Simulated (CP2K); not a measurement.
# C7H6O (benzaldehyde) at PM3

Aim: the energy change on altering one bond length of C7H6O (benzaldehyde) at PM3, from 2 runs. 

The calculation is run with CP2K 2026.2.

2 further runs of the same task are left out: 1 that didn't finish, 1 set aside as unsound or not needed.

### Step 1. The system as given

The species is C7H6O (14 atoms), meant as a singlet with charge 0. As SMILES, `O=Cc1ccccc1`. The shape is that of a GFN2-xTB optimisation. This is one conformer, not always the lowest.

Bond lengths: O1–C2 1.205 Å, C2–C3 1.467 Å, C3–C4 1.394 Å, C4–C5 1.382 Å, C5–C6 1.387 Å, C6–C7 1.387 Å, C3–C8 1.396 Å, C7–C8 1.381 Å, C2–H9 1.109 Å, C4–H10 1.081 Å, C5–H11 1.080 Å, C6–H12 1.080 Å, C7–H13 1.080 Å, C8–H14 1.080 Å. Some angles: O1–C2–C3 125.5°, C2–C3–C4 120.5°, C2–C3–C8 119.9°, C4–C3–C8 119.6°, C3–C4–C5 120.1°, C4–C5–C6 120.0°, C5–C6–C7 120.3°, C6–C7–C8 119.9°, C3–C8–C7 120.2°, O1–C2–H9 120.9°.

### Step 2. Energy and gradient at PM3

Input file job.inp:

```
&GLOBAL
 PROJECT_NAME job
 RUN_TYPE ENERGY_FORCE
 PRINT_LEVEL MEDIUM
&END GLOBAL
&FORCE_EVAL
 METHOD QS
 &DFT
  CHARGE 0
  MULTIPLICITY 1
  &QS
   METHOD PM3
   EPS_DEFAULT 1.0E-10
   &SE
    &COULOMB
     CUTOFF [angstrom] 50
     RC_RANGE [angstrom] 0
    &END COULOMB
    &EXCHANGE
     CUTOFF [angstrom] 50
     RC_RANGE [angstrom] 0
    &END EXCHANGE
   &END SE
  &END QS
  &POISSON
   PERIODIC NONE
   POISSON_SOLVER ANALYTIC
  &END POISSON
  &SCF
   SCF_GUESS ATOMIC
   EPS_SCF 1.0E-07
   MAX_SCF 50
   &OT ON
    MINIMIZER DIIS
    PRECONDITIONER FULL_SINGLE_INVERSE
   &END OT
   &OUTER_SCF
    EPS_SCF 1.0E-07
    MAX_SCF 8
   &END OUTER_SCF
  &END SCF
  &PRINT
   &MOMENTS
    PERIODIC F
    REFERENCE COM
    MAX_MOMENT 1
   &END MOMENTS
   &MO_CUBES
    NLUMO 3
    NHOMO -1
    WRITE_CUBE F
   &END MO_CUBES
   &HIRSHFELD OFF
   &END HIRSHFELD
  &END PRINT
 &END DFT
 &SUBSYS
  &CELL
   ABC [angstrom] 15.3 16.7 16.8
   PERIODIC NONE
  &END CELL
  &COORD
   O      8.970145     6.504205    10.712245
   C      8.832855     7.624805    10.292255
   C      8.049185     8.000545     9.110015
   C      7.972715     9.332395     8.704675
   C      7.233485     9.674985     7.588715
   C      6.564945     8.694155     6.871545
   C      6.634835     7.367045     7.268805
   C      7.373645     7.019405     8.382125
   H      9.313285     8.486555    10.799485
   H      8.495585    10.092625     9.267655
   H      7.174445    10.706695     7.275395
   H      5.986715     8.965445     6.000515
   H      6.113345     6.606995     6.706155
   H      7.446045     5.993305     8.711055
  &END COORD
 &END SUBSYS
 &PRINT
  &FORCES ON
  &END FORCES
 &END PRINT
&END FORCE_EVAL
```

The run is started by

```sh
$ OMP_NUM_THREADS=1 cp2k.psmp -i job.inp > job.out 2>&1
```

Log (excerpt; [...] marks lines left out):

```text
CP2K| version string:                                       CP2K version 2026.2
[...]
 GLOBAL| Method name                                                        CP2K
[...]
 GLOBAL| Run type                                                   ENERGY_FORCE
[...]
                             - Atoms:                                         14
[...]
                             - Spherical basis functions:                     38
[...]
 Number of electrons:                                                         40
[...]
     1 OT DIIS     0.80E-01    0.0     0.26227541       -34.2949870553 -3.43E+01
[...]
    25 OT DIIS     0.80E-01    0.0     0.00000009       -44.6437683156 -1.61E-12
  *** SCF run converged in    25 steps ***
  Core-core repulsion energy [eV]:                           3825.16700954208136
  Core Hamiltonian energy [eV]:                             -1875.97182360616898
  Two-electron integral energy [eV]:                        -6328.02780474764040
  Electronic energy [eV]:                                   -5039.98572597998918
  Total energy [eV]:                                        -1214.81871643790782
  Atomic reference energy [eV]:                              1214.40385056456762
  Heat of formation [kcal/mol]:                                -9.56703507397617
[...]
 SE_DIPOLE| Moment [Debye]          0.72343093      -2.14970645       1.45360951
 SE_DIPOLE| Derivative [a.u.]       0.00000000       0.00000000       0.00000000
 *** WARNING in qs_scf_post_se.F:140 :: Printing of MO cube files not ***
 *** implemented for Semi-Empirical method.                           ***
 ENERGY| Total FORCE_EVAL ( QS ) energy [hartree]            -44.643768315562951
 FORCES| Atomic forces [hartree/bohr]
 FORCES|   Atom     x               y               z               |f|
 FORCES|      1  9.68108708E-04 -1.06220532E-02  3.42005637E-03   1.12009836E-02
 FORCES|      2  7.98052768E-03  1.77844336E-02  7.95060491E-03   2.10520075E-02
 FORCES|      3 -7.04900095E-03 -4.93065953E-03 -8.96914232E-03   1.24276036E-02
 FORCES|      4  1.86660890E-03 -6.25232135E-03  3.81881972E-03   7.56036607E-03
 FORCES|      5 -1.74217465E-03 -2.18416753E-03 -1.65501284E-03   3.24728006E-03
 FORCES|      6  6.41783886E-04 -5.98294295E-04  1.19453801E-03   1.48214833E-03
 FORCES|      7 -8.02060827E-04  3.50528972E-03 -2.19600577E-03   4.21340705E-03
 FORCES|      8  4.03827438E-03  5.85202688E-03  4.32266650E-03   8.32101702E-03
 FORCES|      9  6.64405369E-04 -3.69649439E-03  1.54747930E-03   4.06204350E-03
 FORCES|     10  4.89462906E-03  7.70490257E-03  5.18405038E-03   1.04974900E-02
 FORCES|     11 -4.80450879E-04  9.72520722E-03 -2.94880517E-03   1.01737869E-02
 FORCES|     12 -5.38404712E-03  2.52246150E-03 -8.18440145E-03   1.01160863E-02
 FORCES|     13 -4.94490847E-03 -7.19261837E-03 -5.22375546E-03   1.01721925E-02
[...]
```

Run time: 0.84 s. Hardware: 1 thread of Arm Neoverse V1, shared host.

### Step 3. The distorted shape

Input file run.inp:

```
&GLOBAL
 PROJECT_NAME run
 RUN_TYPE ENERGY_FORCE
 PRINT_LEVEL MEDIUM
&END

&FORCE_EVAL
 METHOD Quickstep
 &DFT
  ! Quickstep
  &QS
   METHOD PM3
   EPS_DEFAULT 1.0E-10
   &SE
    &COULOMB
     CUTOFF [angstrom] 50
     RC_RANGE [angstrom] 0
    &END
    &EXCHANGE
     CUTOFF [angstrom] 50
     RC_RANGE [angstrom] 0
    &END
   &END
  &END
  ! isolated system
  &POISSON
   PERIODIC NONE
   POISSON_SOLVER ANALYTIC
  &END
  ! SCF settings
  &SCF
   SCF_GUESS ATOMIC
   EPS_SCF 1.0E-07
   MAX_SCF 50
   &OT
    MINIMIZER DIIS
    PRECONDITIONER FULL_SINGLE_INVERSE
   &END
   &OUTER_SCF
    EPS_SCF 1.0E-07
    MAX_SCF 8
   &END
  &END
  &PRINT
   &MOMENTS
    PERIODIC F
    REFERENCE COM
    MAX_MOMENT 1
   &END
   &MO_CUBES
    NLUMO 3
    NHOMO -1
    WRITE_CUBE F
   &END
   &HIRSHFELD OFF
   &END
  &END
 &END
 &SUBSYS
  ! box in angstrom
  &CELL
   ABC 15.3 16.7 16.7
   PERIODIC NONE
  &END
  &COORD
   O      8.941234     6.504205    10.618694
   C      8.803944     7.624805    10.198704
   C      8.020274     8.000545     9.016464
   C      7.943804     9.332395     8.611124
   C      7.204574     9.674985     7.495163
   C      6.536034     8.694155     6.777993
   C      6.605924     7.367045     7.175254
   C      7.344734     7.019405     8.288574
   H      9.284374     8.486555    10.705934
   H      8.466674    10.092625     9.174104
   H      7.145534    10.706695     7.181843
   H      6.015626     8.938316     5.994066
   H      6.084434     6.606995     6.612604
   H      7.417134     5.993305     8.617504
  &END
 &END
 ! extra output
 &PRINT
  &FORCES ON
  &END
 &END
&END
```

The run is started by

```sh
$ OMP_NUM_THREADS=1 cp2k.psmp run.inp > run.out
```

Log (excerpt; [...] marks lines left out):

```text
CP2K| version string:                                       CP2K version 2026.2
[...]
 GLOBAL| Method name                                                        CP2K
[...]
 GLOBAL| Run type                                                   ENERGY_FORCE
[...]
                             - Atoms:                                         14
[...]
                             - Spherical basis functions:                     38
[...]
 Number of electrons:                                                         40
[...]
     1 OT DIIS     0.80E-01    0.0     0.26299676       -34.2542504692 -3.43E+01
[...]
    22 OT DIIS     0.80E-01    0.0     0.00000008       -44.6328130599 -4.43E-12
  *** SCF run converged in    22 steps ***
  Core-core repulsion energy [eV]:                           3831.98910636982509
  Core Hamiltonian energy [eV]:                             -1876.45849683934921
  Two-electron integral energy [eV]:                        -6340.10243660078959
  Electronic energy [eV]:                                   -5046.50971513974309
  Total energy [eV]:                                        -1214.52060876991868
  Atomic reference energy [eV]:                              1214.40385056456762
  Heat of formation [kcal/mol]:                                -2.69250839258923
[...]
 SE_DIPOLE| Moment [Debye]          0.67878014      -2.12778146       1.38613885
 SE_DIPOLE| Derivative [a.u.]       0.00000000       0.00000000       0.00000000
 *** WARNING in qs_scf_post_se.F:140 :: Printing of MO cube files not ***
 *** implemented for Semi-Empirical method.                           ***
 ENERGY| Total FORCE_EVAL ( QS ) energy [hartree]            -44.632813059866791
[...]
```

Run time: 0.85 s. Hardware: 1 thread of Arm Neoverse V1, shared host.

### Step 4. Summary of results

Level: PM3.

| quantity | value |
| --- | --- |
| first shape: total energy | -44.64377 Eh |
| first shape: dipole moment | 2.69 D |
| first shape: heat of formation at this unrelaxed shape | -9.6 kcal/mol |
| first shape: largest force on an atom | 1.083 eV/Å |
| distorted shape: total energy | -44.63281 Eh |
| distorted shape: dipole moment | 2.63 D |
| distorted shape: heat of formation at this unrelaxed shape | -2.7 kcal/mol |
| distorted shape: largest force on an atom | 5.395 eV/Å |
| energy change with the C6–H12 bond shortened from 1.080 to 0.972 Å | 0.298 eV |

In words: With the C6–H12 bond shortened from 1.080 to 0.972 Å the energy rises by 0.30 eV (6.9 kcal/mol). The first shape isn't relaxed at this level, so the change isn't measured from a minimum. The largest force (first shape) is 1.08 eV/Å: the shape isn't a stationary point for this species at this level.
